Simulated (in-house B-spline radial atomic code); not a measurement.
# Fl⁶¹⁺: excited configurations in jj coupling

How much energy does it take to promote electrons of Fl⁶¹⁺ to other shells? Each configuration is solved by itself and compared with the reference.

Method: Dirac-Hartree-Fock, average of configuration, Fermi nucleus, basis-set limit. Code: in-house B-spline radial atomic code version 1.

**1. The atom as given**

```
element       : flerovium (Z = 114)
charge        : +61
electrons     : 53
configuration : 1s2 2s2 2p6 3s2 3p6 3d10 4s2 4p6 4d10 4f-6 4f+1
Hamiltonian   : Dirac-Coulomb
nucleus       : Fermi, rms radius 6.104 fm
```

In configurations, a minus sign after the shell means j = l − 1/2 and a plus sign j = l + 1/2; the count of electrons follows.

The configuration is taken from the isoelectronic series, and need not be the lowest at this charge.

Input settings:

```ini
Z = 114
electrons = 53.0
configuration = 1s2 2s2 2p6 3s2 3p6 3d10 4s2 4p6 4d10 4f-6 4f+1
hamiltonian = dirac
method = hf
spin_polarised = False
nucleus = fermi
rms_radius = 6.103572572549927
mass_number = 290
atomic_mass = 290.191875
speed_of_light = 137.035999084
```

From the earlier run of the reference: total energy -46975.513350 hartree. Levels, eight at most:

```csv
orbital,occupation,energy (eV),<r> (bohr)
3d5/2,6,-9614.40,0.1074
4s1/2,2,-6163.05,0.2155
4p1/2,2,-5922.13,0.2102
4p3/2,4,-4977.14,0.2478
4d3/2,4,-4609.79,0.2364
4d5/2,6,-4430.72,0.2465
4f5/2,6,-3989.92,0.2214
4f7/2,1,-3931.52,0.2259
```

**2. 1s2 2s2 2p6 3s2 3p6 3d10 4s2 4p6 4d-4 4d+5 4f-6 4f+1 5d-1**

Changes to the settings of step 1:

```diff
@@ -2,3 +2,3 @@
 electrons = 53.0
-configuration = 1s2 2s2 2p6 3s2 3p6 3d10 4s2 4p6 4d10 4f-6 4f+1
+configuration = 1s2 2s2 2p6 3s2 3p6 3d10 4s2 4p6 4d-4 4d+5 4f-6 4f+1 5d-1
 hamiltonian = dirac
```

From the run's result record (rounded, not every field):

```text
status: converged
scf [iteration, energy, orbital gradient]:
  - [1, -46723.9554271, 13.4]
  - [2, -46903.7311137, 1.81]
  - [3, -46909.4507435, 0.726]
  - [4, -46910.3874144, 0.292]
  - [5, -46910.5617992, 0.0612]
  - [6, -46910.5688575, 0.000778]
  - [7, -46910.5688586, 1.43e-05]
  - [8, -46910.5688586, 2.57e-07]
energy [hartree]: {"total": -46910.5688586, "kinetic": 69403.5150711, "nuclear": -125381.912865, "coulomb": 9628.57672981, "exact_exchange": -560.747794879}
breit [hartree]: {"gaunt": 92.77734, "retardation": -9.160789, "frequency_dependence": -2.740503}
qed [hartree]: {"uehling": -35.35809, "wichmann_kroll": 2.254322}
recoil [hartree]: 0.04304877
orbitals [hartree, bohr; first row names the columns]:
  - ["name", "occ", "eps", "<r>"]
  - ["1s1/2", 2.0, -7542.8331, 0.0094842]
  - ["2s1/2", 2.0, -1647.9858, 0.038842]
  - ["2p1/2", 2.0, -1609.2685, 0.029964]
  - ["2p3/2", 4.0, -1167.008, 0.043676]
  - ["3s1/2", 2.0, -530.40693, 0.10285]
  - ["3p1/2", 2.0, -511.82152, 0.094908]
  - ["3p3/2", 4.0, -402.17649, 0.11861]
  - ["3d3/2", 4.0, -373.82204, 0.10117]
  - ["3d5/2", 6.0, -354.73466, 0.10745]
  - ["4s1/2", 2.0, -227.50046, 0.21511]
  - ["4p1/2", 2.0, -218.76903, 0.20977]
  - ["4p3/2", 4.0, -183.68714, 0.24728]
  - ["4d3/2", 4.0, -170.47262, 0.23569]
  - ["4d5/2", 5.0, -163.77462, 0.24573]
  - ["4f5/2", 6.0, -147.73038, 0.22063]
  - ["4f7/2", 1.0, -145.43714, 0.22507]
  - ["5d3/2", 1.0, -97.80328, 0.43311]
sum_r [bohr^k]: {"-1": 1100.914, "1": 8.242835, "2": 1.941193}
energy_minus_base [hartree]: 64.944491
```

It took 0.7 s on 1 thread, shared host.

energy_minus_base is the energy less that of the reference run.

**3. 1s2 2s2 2p6 3s2 3p6 3d10 4s2 4p6 4d10 4f+7**

Changes to the settings of step 2:

```diff
@@ -2,3 +2,3 @@
 electrons = 53.0
-configuration = 1s2 2s2 2p6 3s2 3p6 3d10 4s2 4p6 4d-4 4d+5 4f-6 4f+1 5d-1
+configuration = 1s2 2s2 2p6 3s2 3p6 3d10 4s2 4p6 4d10 4f+7
 hamiltonian = dirac
```

Result record:

```text
status: converged
scf [iteration, energy, orbital gradient]:
  - [1, -46782.9438717, 13.0]
  - [2, -46958.5719432, 1.65]
  - [3, -46963.9478499, 0.669]
  - [4, -46964.8357331, 0.275]
  - [5, -46965.0033284, 0.0526]
  - [6, -46965.0097968, 0.00068]
  - [7, -46965.0097976, 1.36e-05]
  - [8, -46965.0097976, 2.08e-07]
energy [hartree]: {"total": -46965.0097976, "kinetic": 69430.8134242, "nuclear": -125513.583563, "coulomb": 9684.68710847, "exact_exchange": -566.92676688}
breit [hartree]: {"gaunt": 92.60911, "retardation": -9.177343, "frequency_dependence": -2.749977}
qed [hartree]: {"uehling": -35.35633, "wichmann_kroll": 2.254211}
recoil [hartree]: 0.04305494
orbitals [hartree, bohr; first row names the columns]:
  - ["name", "occ", "eps", "<r>"]
  - ["1s1/2", 2.0, -7541.663, 0.0094842]
  - ["2s1/2", 2.0, -1646.8377, 0.038843]
  - ["2p1/2", 2.0, -1608.0532, 0.029963]
  - ["2p3/2", 4.0, -1165.9311, 0.043681]
  - ["3s1/2", 2.0, -529.36935, 0.10285]
  - ["3p1/2", 2.0, -510.36382, 0.094838]
  - ["3p3/2", 4.0, -401.4434, 0.11869]
  - ["3d3/2", 4.0, -371.85226, 0.10093]
  - ["3d5/2", 6.0, -354.38286, 0.10754]
  - ["4s1/2", 2.0, -226.67459, 0.21534]
  - ["4p1/2", 2.0, -217.16452, 0.21013]
  - ["4p3/2", 4.0, -183.29782, 0.24749]
  - ["4d3/2", 4.0, -168.48543, 0.23679]
  - ["4d5/2", 6.0, -163.64805, 0.24587]
  - ["4f7/2", 7.0, -144.96738, 0.22548]
sum_r [bohr^k]: {"-1": 1102.069, "1": 8.09204, "2": 1.816413}
energy_minus_base [hartree]: 10.503552
```

Run time: 0.53 s. Hardware: 1 thread, shared host.

**4. Run with 1s2 2s2 2p6 3s2 3p6 3d10 4s2 4p6 4d10 4f-5 4f+2**

Changes to the settings of step 3:

```diff
@@ -2,3 +2,3 @@
 electrons = 53.0
-configuration = 1s2 2s2 2p6 3s2 3p6 3d10 4s2 4p6 4d10 4f+7
+configuration = 1s2 2s2 2p6 3s2 3p6 3d10 4s2 4p6 4d10 4f-5 4f+2
 hamiltonian = dirac
```

Result record:

```text
status: converged
scf [iteration, energy, orbital gradient]:
  - [1, -46789.9346125, 13.0]
  - [2, -46966.626872, 1.66]
  - [3, -46972.3425967, 0.66]
  - [4, -46973.2774384, 0.269]
  - [5, -46973.4510695, 0.0543]
  - [6, -46973.4581512, 0.000711]
  - [7, -46973.4581522, 1.33e-05]
  - [8, -46973.4581522, 1.41e-07]
energy [hartree]: {"total": -46973.4581522, "kinetic": 69455.4259847, "nuclear": -125561.093126, "coulomb": 9695.55428362, "exact_exchange": -563.345294394}
breit [hartree]: {"gaunt": 92.78242, "retardation": -9.177735, "frequency_dependence": -2.744479}
qed [hartree]: {"uehling": -35.35494, "wichmann_kroll": 2.254121}
recoil [hartree]: 0.04303416
orbitals [hartree, bohr; first row names the columns]:
  - ["name", "occ", "eps", "<r>"]
  - ["1s1/2", 2.0, -7541.2339, 0.0094841]
  - ["2s1/2", 2.0, -1646.3911, 0.038843]
  - ["2p1/2", 2.0, -1607.6187, 0.029964]
  - ["2p3/2", 4.0, -1165.4692, 0.04368]
  - ["3s1/2", 2.0, -529.00162, 0.10287]
  - ["3p1/2", 2.0, -510.30686, 0.09492]
  - ["3p3/2", 4.0, -400.87456, 0.11868]
  - ["3d3/2", 4.0, -372.20414, 0.10119]
  - ["3d5/2", 6.0, -353.5031, 0.10742]
  - ["4s1/2", 2.0, -226.52138, 0.21544]
  - ["4p1/2", 2.0, -217.55841, 0.21015]
  - ["4p3/2", 4.0, -182.97383, 0.24772]
  - ["4d3/2", 4.0, -169.25561, 0.23643]
  - ["4d5/2", 6.0, -162.96493, 0.24642]
  - ["4f5/2", 5.0, -146.58787, 0.22137]
  - ["4f7/2", 2.0, -144.56424, 0.22585]
sum_r [bohr^k]: {"-1": 1102.485, "1": 8.075726, "2": 1.808864}
energy_minus_base [hartree]: 2.05519746
```

It took 0.63 s on 1 thread, shared host.

**5. The excitation energies**

| net move | configuration | energy above the reference (eV) | largest <r> (bohr) |
| --- | --- | --- | --- |
| 4f5/2 → 4f7/2 | 1s2 2s2 2p6 3s2 3p6 3d10 4s2 4p6 4d10 4f-5 4f+2 | 55.925 | 0.248 |
| 6×4f5/2 → 6×4f7/2 | 1s2 2s2 2p6 3s2 3p6 3d10 4s2 4p6 4d10 4f+7 | 285.82 | 0.247 |
| 4d5/2 → 5d3/2 | 1s2 2s2 2p6 3s2 3p6 3d10 4s2 4p6 4d-4 4d+5 4f-6 4f+1 5d-1 | 1767.23 | 0.433 |

The lowest of them is 4f5/2 → 4f7/2 at 55.925 eV and the highest 4d5/2 → 5d3/2 at 1767.23 eV. These are averages over configurations, without correlation, not spectroscopic levels.
